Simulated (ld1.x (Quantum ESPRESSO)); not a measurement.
# A PAW potential for francium, from input to tests

Do these settings give a usable potential? It is generated, then checked for transferability, scattering, ghosts and hardness.

Program: ld1.x (Quantum ESPRESSO) 7.5. Reference atom: PBE, scalar-relativistic, spherical and spin-unpolarised. All values are calculated.

### Step 1. Starting point

The settings as typed:

```json
{
  "element": "francium (Fr, Z = 87)",
  "type": "PAW",
  "frozen core": "[Xe] 4f14 5d10",
  "valence charge": "9",
  "reference configuration": "6s2 6p6 7s1 7p0",
  "partial waves": "6s (bound): rcut 2.40, rcutus 2.75 bohr; 7s (bound): rcut 2.40, rcutus 2.75 bohr; 6p (bound): rcut 3.10, rcutus 3.65 bohr; 7p (bound, empty): rcut 3.10, rcutus 3.65 bohr; 6d channel at 0.1 Ry: rc 2.80 bohr",
  "local potential": "the d channel",
  "core correction": "a·sin(br)/r model core inside 3.08 bohr",
  "augmentation charge": "GAUSS, radius 2.40 bohr"
}
```

An earlier all-electron run gives the scale for the radii.

All-electron outer shells of the reference configuration (PBE, scalar-relativistic, ld1.x):

```tsv
shell	level (eV)	outermost node (bohr)	outermost maximum (bohr)
5d	-57.62	0.47	0.90
6s	-28.45	0.88	1.58
6p	-12.21	1.01	1.93
7s	-2.17	2.12	4.58
7p	-0.61	2.81	7.00
6d	-0.22	1.29	4.81
```

### Step 2. The generation run

The input, Fr.in:

```
 &input
   title='Fr', zed=87., rel=1, dft='PBE', iswitch=3,
   config='[Rn] 6d-2 7s1 7p0',
   nld=3, rlderiv=3.95, eminld=-4.0, emaxld=5.0, deld=0.02
 /
 &inputp
   pseudotype=3, lpaw=.true., tm=.true., lloc=2,
   nlcc=.true., rcore=3.08,
   which_augfun='GAUSS', rmatch_augfun=2.40,
   file_pseudopw='Fr.UPF', file_wfcaegen='ae.wfc', file_wfcncgen='nc.wfc', file_beta='beta', file_chi='chi', file_wfcusgen='us.wfc'
 /
5
6S  1  0   2.00   0.00  2.40  2.75  0.0
7S  2  0   1.00   0.00  2.40  2.75  0.0
6P  2  1   6.00   0.00  3.10  3.65  0.0
7P  3  1   0.00   0.00  3.10  3.65  0.0
6D  3  2  -2.00   0.10  2.80  2.80  0.0
 &test
   configts(1)='6s2 6p6 7s1 7p0'
 /
```

Started as:

```bash
$ ld1.x < Fr.in > Fr.out
```

The output, Fr.out (without the banner and most projector matrices):

```text
     Program LD1 v.7.5
     --------------------------- All-electron run ----------------------------

     Fr
     scalar relativistic calculation

     atomic number is 87.00
     dft =PBE   lsd =0 sic =0 latt =0  beta=0.20 tr2=1.0E-14
     Exchange-correlation= PBE
                           (   1   4   3   4   0   0   0)
     mesh =1287 r(mesh) = 100.39294 a.u. xmin = -7.00 dx = 0.01250
     1 Ry =  13.60569312 eV, c = 137.03599908

     n l     nl                  e(Ry)          e(Ha)          e(eV)
     1 0     1S 1( 2.00)     -7454.2557     -3727.1278   -101420.3152
     2 0     2S 1( 2.00)     -1363.6448      -681.8224    -18553.3321
     2 1     2P 1( 6.00)     -1152.1225      -576.0612    -15675.4247
     3 0     3S 1( 2.00)      -336.3703      -168.1851     -4576.5508
     3 1     3P 1( 6.00)      -276.7859      -138.3930     -3765.8646
     4 0     4S 1( 2.00)       -81.3830       -40.6915     -1107.2723
     4 1     4P 1( 6.00)       -61.8903       -30.9452      -842.0611
     3 2     3D 1(10.00)      -220.7715      -110.3858     -3003.7498
     5 0     5S 1( 2.00)       -16.3009        -8.1504      -221.7846
     5 1     5P 1( 6.00)       -10.5502        -5.2751      -143.5433
     4 2     4D 1(10.00)       -40.8189       -20.4095      -555.3701
     6 0     6S 1( 2.00)        -2.0914        -1.0457       -28.4553
     5 2     5D 1(10.00)        -4.2350        -2.1175       -57.6198
     4 3     4F 1(14.00)       -17.9464        -8.9732      -244.1736
     6 1     6P 1( 6.00)        -0.8972        -0.4486       -12.2075
     7 0     7S 1( 1.00)        -0.1594        -0.0797        -2.1693
     7 1     7P 1( 0.00)        -0.0445        -0.0223        -0.6055

     final scf error:  1.7E-15 reached in  26 iterations

     Etot =  -48517.208602 Ry,  -24258.604301 Ha, -660110.251428 eV

     Ekin =   55907.774861 Ry,   27953.887430 Ha,  760664.027947 eV
     Encl = -121919.753412 Ry,  -60959.876706 Ha,-1658802.750553 eV
     Eh   =   18350.519882 Ry,    9175.259941 Ha,  249671.542162 eV
     Exc  =    -855.749933 Ry,    -427.874967 Ha,  -11643.070984 eV

     normalization and overlap integrals

     s(1S/1S) =  1.000000  <r> =   0.0148  <r2> =    0.0003  r(max) =   0.0090
     s(2S/2S) =  1.000000  <r> =   0.0622  <r2> =    0.0046  r(max) =   0.0528
     s(2P/2P) =  1.000000  <r> =   0.0572  <r2> =    0.0040  r(max) =   0.0443
     s(3S/3S) =  1.000000  <r> =   0.1604  <r2> =    0.0295  r(max) =   0.1491
     s(3P/3P) =  1.000000  <r> =   0.1635  <r2> =    0.0310  r(max) =   0.1491
     s(4S/4S) =  1.000000  <r> =   0.3501  <r2> =    0.1382  r(max) =   0.3317
     s(4P/4P) =  1.000000  <r> =   0.3751  <r2> =    0.1597  r(max) =   0.3531
     s(3D/3D) =  1.000000  <r> =   0.1484  <r2> =    0.0258  r(max) =   0.1220
     s(5S/5S) =  1.000000  <r> =   0.7497  <r2> =    0.6284  r(max) =   0.7023
     s(5P/5P) =  1.000000  <r> =   0.8475  <r2> =    0.8070  r(max) =   0.7859
     s(4D/4D) =  1.000000  <r> =   0.3914  <r2> =    0.1764  r(max) =   0.3576
     s(6S/6S) =  1.000000  <r> =   1.7622  <r2> =    3.4830  r(max) =   1.5826
     s(5D/5D) =  1.000000  <r> =   1.0341  <r2> =    1.2213  r(max) =   0.9018
     s(4F/4F) =  1.000000  <r> =   0.3972  <r2> =    0.1863  r(max) =   0.3156
     s(6P/6P) =  1.000000  <r> =   2.2592  <r2> =    5.7989  r(max) =   1.9330
     s(7S/7S) =  1.000000  <r> =   5.5138  <r2> =   34.7146  r(max) =   4.5795
     s(7P/7P) =  1.000000  <r> =   8.5605  <r2> =   84.0923  r(max) =   7.0048

     ------------------------ End of All-electron run ------------------------

     --------------------- Generating PAW atomic setup --------------------

      Generating local pot.: lloc=2, matching radius rcloc =   2.8000

      Computing core charge for nlcc:

       r > 3.11 : true rho core
       r < 3.11 : rho core = a sin(br)/r    a=   0.01  b=   0.94

      Integrated core pseudo-charge :   0.04
      Wfc-us  6S rcutus= 2.743  Estimated cut-off energy=     7.29 Ry
      Wfc-us  7S rcutus= 2.743  Estimated cut-off energy=    14.52 Ry
      Wfc-us  6P rcutus= 3.611  Estimated cut-off energy=     6.55 Ry
      Wfc-us  7P rcutus= 3.611  Estimated cut-off energy=    12.09 Ry

     Required augmentation: GAUSS   radius:    2.400000
     Message from routine us2paw:
     GAUSS augmentation functions are ususally harder than BESSEL; use BESSEL instead unless you have discontinuity in local potential

     Estimated PAW energy = -885.424004 Ryd

     The PAW screened D coefficients
    -0.16674     0.06117     0.00000     0.00000
     0.06117    -0.02107     0.00000     0.00000
     0.00000     0.00000    -0.45219    -0.02028
     0.00000     0.00000    -0.02028    -0.06137

     The PAW descreened D coefficients (US)
    -0.76611    -0.32425     0.00000     0.00000
    -0.32425    -0.21171     0.00000     0.00000
     0.00000     0.00000     0.40280    -0.25696
     0.00000     0.00000    -0.25696    -0.26201

     ------------------- End of pseudopotential generation -------------------

     [... the all-electron block is printed once more ...]


     Computing logarithmic derivative in   3.96641
     Computing logarithmic derivative in   3.96641
     Computing the partial wave expansion
     R is outside the sphere for l=    0 j= 0.00
     R is outside the sphere for l=    0 j= 0.00
     R is outside the sphere for l=    1 j= 0.00
     R is outside the sphere for l=    1 j= 0.00
       no projector for channel:   2

     ---------------------- Testing the pseudopotential ----------------------

     Fr
     scalar relativistic calculation

     atomic number is 87.00   valence charge is  9.00
     dft = SLA  PW   PBX  PBC   lsd =0 sic =0 latt =0  beta=0.20 tr2=1.0E-14
     mesh =1287 r(mesh) = 100.39294 xmin = -7.00 dx = 0.01250

     n l     nl             e AE (Ry)        e PS (Ry)    De AE-PS (Ry)
     1 0     6S   1( 2.00)       -2.09143       -2.09141       -0.00001
     2 1     6P   1( 6.00)       -0.89723       -0.89722       -0.00001
     2 0     7S   1( 1.00)       -0.15944       -0.15944       -0.00000
     3 1     7P   1( 0.00)       -0.04450       -0.04450       -0.00000

     eps = 1.7E-15  iter =  4

     Etot =  -48517.208602 Ry,  -24258.604301 Ha, -660110.251428 eV
     Etotps =  -885.424002 Ry,    -442.712001 Ha,  -12046.807257 eV

     Ekin =      85.660384 Ry,      42.830192 Ha,    1165.468897 eV
     Encl =    -145.853036 Ry,     -72.926518 Ha,   -1984.431644 eV
     Ehrt =      30.518624 Ry,      15.259312 Ha,     415.227039 eV
     Ecxc =    -855.749975 Ry,    -427.874987 Ha,  -11643.071549 eV
     (Ecc =      -0.007102 Ry,      -0.003551 Ha,      -0.096626 eV)

     ---------------------- End of pseudopotential test ----------------------
```

Run time: 1.6 s. Hardware: 1 thread of Neoverse-V1, shared host. This counts the later configuration tests of the new file too.

All-electron and pseudo partial waves u(r) = r·R(r), from the program's wave files:

```tsv
r (bohr)	6s AE	6s PS
0.182	0.0271	0.2485
0.365	0.1147	0.4832
0.548	-0.4493	0.6888
0.730	-0.3531	0.8534
0.912	0.0808	0.9709
1.095	0.4956	1.0384
1.277	0.7613	1.0563
1.460	0.8820	1.0298
1.642	0.8963	0.9673
1.825	0.8446	0.8785
2.007	0.7587	0.7750
2.190	0.6588	0.6661
2.372	0.5589	0.5615
2.555	0.4653	0.4657
2.738	0.3821	0.3821
2.920	0.3109	0.3109
3.102	0.2509	0.2509
3.285	0.2009	0.2009
3.468	0.1600	0.1600
3.650	0.1271	0.1271
3.832	0.1006	0.1006
4.015	0.0793	0.0793
4.198	0.0623	0.0623
4.380	0.0490	0.0490
4.562	0.0384	0.0384
4.745	0.0300	0.0300
```

### Step 3. Testing the new file in other configurations

The input, Fr.test.in:

```
 &input
   title='Fr', zed=87., rel=1, dft='PBE', iswitch=2,
   config='[Rn] 6d-2 7s1 7p0'
 /
 &test
   file_pseudo='Fr.UPF', nconf=6,
   configts(1)='6s2 6p6 7s1 7p0',
   configts(2)='6s2 6p6 7s0 7p0',
   configts(3)='6s2 6p6 7s0.5 7p0',
   configts(4)='6s2 6p6 7s0 7p1',
   configts(5)='6s1 6p6 7s1 7p0',
   configts(6)='6s2 6p5 7s1 7p0'
 /
```

Started as:

```bash
$ ld1.x < Fr.test.in > Fr.test.out
```

Fr.test.out, the pseudopotential blocks:

```text
     ---------------------- Testing the pseudopotential ----------------------

     Fr
     scalar relativistic calculation

     atomic number is 87.00   valence charge is  9.00
     dft =SLA  PW   PBX  PBC   lsd =0 sic =0 latt =0  beta=0.20 tr2=1.0E-14
     mesh =1287 r(mesh) = 100.39294 xmin = -7.00 dx = 0.01250

     n l     nl             e AE (Ry)        e PS (Ry)    De AE-PS (Ry)
     1 0     6S   1( 2.00)       -2.09143       -2.09141       -0.00001
     2 1     6P   1( 6.00)       -0.89723       -0.89722       -0.00001
     2 0     7S   1( 1.00)       -0.15944       -0.15944       -0.00000
     3 1     7P   1( 0.00)       -0.04450       -0.04450       -0.00000

     eps = 1.7E-15  iter =  4

     Etot =  -48517.208602 Ry,  -24258.604301 Ha, -660110.251427 eV
     Etotps =  -885.424002 Ry,    -442.712001 Ha,  -12046.807257 eV

     Ekin =      85.660384 Ry,      42.830192 Ha,    1165.468897 eV
     Encl =    -145.853036 Ry,     -72.926518 Ha,   -1984.431644 eV
     Ehrt =      30.518624 Ry,      15.259312 Ha,     415.227039 eV
     Ecxc =    -855.749975 Ry,    -427.874987 Ha,  -11643.071549 eV
     (Ecc =      -0.007102 Ry,      -0.003551 Ha,      -0.096626 eV)

     ---------------------- End of pseudopotential test ----------------------

     ---------------------- Testing the pseudopotential ----------------------

     Fr
     [...]
     n l     nl             e AE (Ry)        e PS (Ry)    De AE-PS (Ry)
     1 0     6S   1( 2.00)       -2.47981       -2.47956       -0.00025
     2 1     6P   1( 6.00)       -1.27992       -1.27975       -0.00017
     2 0     7S   1( 0.00)       -0.43689       -0.43690        0.00001
     3 1     7P   1( 0.00)       -0.24530       -0.24534        0.00004

     eps = 4.6E-15  iter = 11

     Etot =  -48516.911994 Ry,  -24258.455997 Ha, -660106.215868 eV
     Etotps =  -885.127381 Ry,    -442.563691 Ha,  -12042.771523 eV
     dEtot_ae =       0.296608 Ry
     dEtot_ps =       0.296621 Ry,   Delta E=      -0.000013 Ry

     [...]
     ---------------------- End of pseudopotential test ----------------------

     ---------------------- Testing the pseudopotential ----------------------

     Fr
     [...]
     n l     nl             e AE (Ry)        e PS (Ry)    De AE-PS (Ry)
     1 0     6S   1( 2.00)       -2.27376       -2.27363       -0.00014
     2 1     6P   1( 6.00)       -1.07753       -1.07743       -0.00009
     2 0     7S   1( 0.50)       -0.29443       -0.29442       -0.00001
     3 1     7P   1( 0.00)       -0.14746       -0.14746        0.00000

     eps = 4.0E-15  iter =  7

     Etot =  -48517.095869 Ry,  -24258.547934 Ha, -660108.717608 eV
     Etotps =  -885.311265 Ry,    -442.655633 Ha,  -12045.273395 eV
     dEtot_ae =       0.112734 Ry
     dEtot_ps =       0.112737 Ry,   Delta E=      -0.000003 Ry

     [...]
     ---------------------- End of pseudopotential test ----------------------

     ---------------------- Testing the pseudopotential ----------------------

     Fr
     [...]
     n l     nl             e AE (Ry)        e PS (Ry)    De AE-PS (Ry)
     1 0     6S   1( 2.00)       -2.20047       -2.19995       -0.00052
     2 1     6P   1( 6.00)       -1.00254       -1.00222       -0.00033
     2 0     7S   1( 0.00)       -0.21564       -0.21561       -0.00003
     3 1     7P   1( 1.00)       -0.09354       -0.09354       -0.00000

     eps = 4.4E-15  iter = 11

     Etot =  -48517.090508 Ry,  -24258.545254 Ha, -660108.644679 eV
     Etotps =  -885.305939 Ry,    -442.652969 Ha,  -12045.200925 eV
     dEtot_ae =       0.118094 Ry
     dEtot_ps =       0.118063 Ry,   Delta E=       0.000031 Ry

     [...]
     ---------------------- End of pseudopotential test ----------------------
```

2 tests gave no usable energy difference (6s1 6p6 7s1 7p0; 6s2 6p5 7s1 7p0); the test run stopped with "negative rho".

The tests as a table, with energies relative to 6s2 6p6 7s1 7p0.

| valence configuration | charge | ΔE all-electron (eV) | error AE − PS (meV) |
| --- | --- | --- | --- |
| 6s2 6p6 7s0 7p0 | +1 | 4.036 | -0.2 |
| 6s2 6p6 7s0.5 7p0 | +0.5 | 1.534 | 0.0 |
| 6s2 6p6 7s0 7p1 | 0 | 1.607 | +0.4 |

### Step 4. Does it scatter like the atom?

Taken from the files of the generation run. The phase is arctan(r·u′/u) with u = r·R, unwrapped, with energies in Ry. A pole is an energy at which the radial function vanishes at the test radius. The pseudo phase is shifted by a multiple of π to meet the all-electron one at the reference energy. Levels narrower than the energy grid can be missing from the poles. The last column is the largest difference on the grid between −1 and +1 Ry.

```tsv
channel	radius (bohr)	reference (Ry)	poles AE	poles PS	window around the reference with phases within 0.05 rad (Ry)	largest difference near zero (rad)
s	3.97	-0.16	-2.07, 1.30	-2.07, 1.29	below 2.7	0.001
p	3.97	-0.04	-0.79, 2.33	-0.79, 2.32	below 4.1	0.007
d	3.97	0.10	0.70, 4.05	0.70, 3.79	below 1.7	0.002
```

Phases (rad) along the scan:

```tsv
E (Ry)	p AE	p PS	d AE	d PS
-4.00	1.438	1.438	1.444	1.444
-3.52	1.428	1.428	1.435	1.435
-3.04	1.415	1.415	1.424	1.424
-2.56	1.398	1.398	1.411	1.410
-2.08	1.371	1.371	1.392	1.392
-1.60	1.321	1.321	1.365	1.365
-1.12	1.065	1.065	1.320	1.319
-0.64	-1.688	-1.688	1.222	1.221
-0.16	-1.857	-1.857	0.773	0.772
0.32	-2.151	-2.151	-1.295	-1.295
0.80	-3.632	-3.639	-1.607	-1.610
1.28	-4.447	-4.450	-1.755	-1.764
1.76	-4.620	-4.622	-2.033	-2.092
2.24	-4.700	-4.702	-3.689	-3.952
2.72	-4.758	-4.758	-4.458	-4.508
3.20	-4.817	-4.815	-4.607	-4.635
3.68	-4.907	-4.898	-4.676	-4.700
4.16	-5.166	-5.092	-4.722	-4.750
4.64	-6.880	-6.229	-4.764	-4.806
```

### Step 5. Plane-wave convergence, by spherical Bessel functions

A separate test, outside the generator: the pseudo-atom's Hamiltonian at the reference potential is diagonalised in spherical Bessel functions j_l(qr) that vanish at 20 bohr, with q² up to the cutoff.

All-electron valence levels (Ry): 6s -2.0914, 7s -0.1594, 6p -0.8972, 7p -0.0445. The lowest levels of each channel (Ry) by cutoff; the last column sums, over occupied levels, occupation times the distance from the level at 400 Ry. A positive value at high cutoff is not a bound level.

```tsv
cutoff (Ry)	s #1	s #2	p #1	p #2	d #1	f #1	Σ f·Δε (mRy)
8	-2.0912	-0.1580	-0.8971	-0.0425	-0.0152	0.0777	2.8
10	-2.0912	-0.1590	-0.8972	-0.0434	-0.0152	0.0777	1.2
12	-2.0913	-0.1593	-0.8972	-0.0435	-0.0152	0.0777	0.4
15	-2.0914	-0.1594	-0.8972	-0.0435	-0.0152	0.0777	0.1
18	-2.0914	-0.1594	-0.8972	-0.0435	-0.0152	0.0777	0.0
400	-2.0914	-0.1594	-0.8972	-0.0436	-0.0152	0.0777	0.0
```

The sum stays within 10 mRy from 8 Ry and within 1 mRy from 12 Ry. The sum leaves out empty levels, which can need more. Ghost test: no level below the all-electron spectrum of its channel (s, p, d, f tested).

### Step 6. Outcome

| quantity | value |
| --- | --- |
| cutoffs for 10 and 1 mRy, occupied levels | 8 Ry and 12 Ry |
| bound ghosts | none found |
| largest test error (AE − PS) | +0.4 meV, for 6s2 6p6 7s0 7p1 (2 tests unsolved) |
| largest phase difference near zero energy, channels read | 0.007 rad |
| lowest eigenvalue of the overlap (Bessel basis) | 0.057 (p) |

In words: By total energies transferability is very good where solved: the largest error is 0.4 meV on 1.6 eV, for 6s2 6p6 7s0 7p1. The test run broke off, so later configurations gave nothing; the verdict rests on few tests. The potential is soft on the atom at that tolerance: the looser tolerance needs 8 Ry. The slowest occupied level is 7s: taken alone it needs 10 Ry to come within 1 mRy, against 8 Ry for 6s. The Bessel-basis test finds no level below the valence levels. Near zero energy the phases of the channels with partial waves agree within 0.007 rad. These are tests on the free atom; a crystal test is still owed.
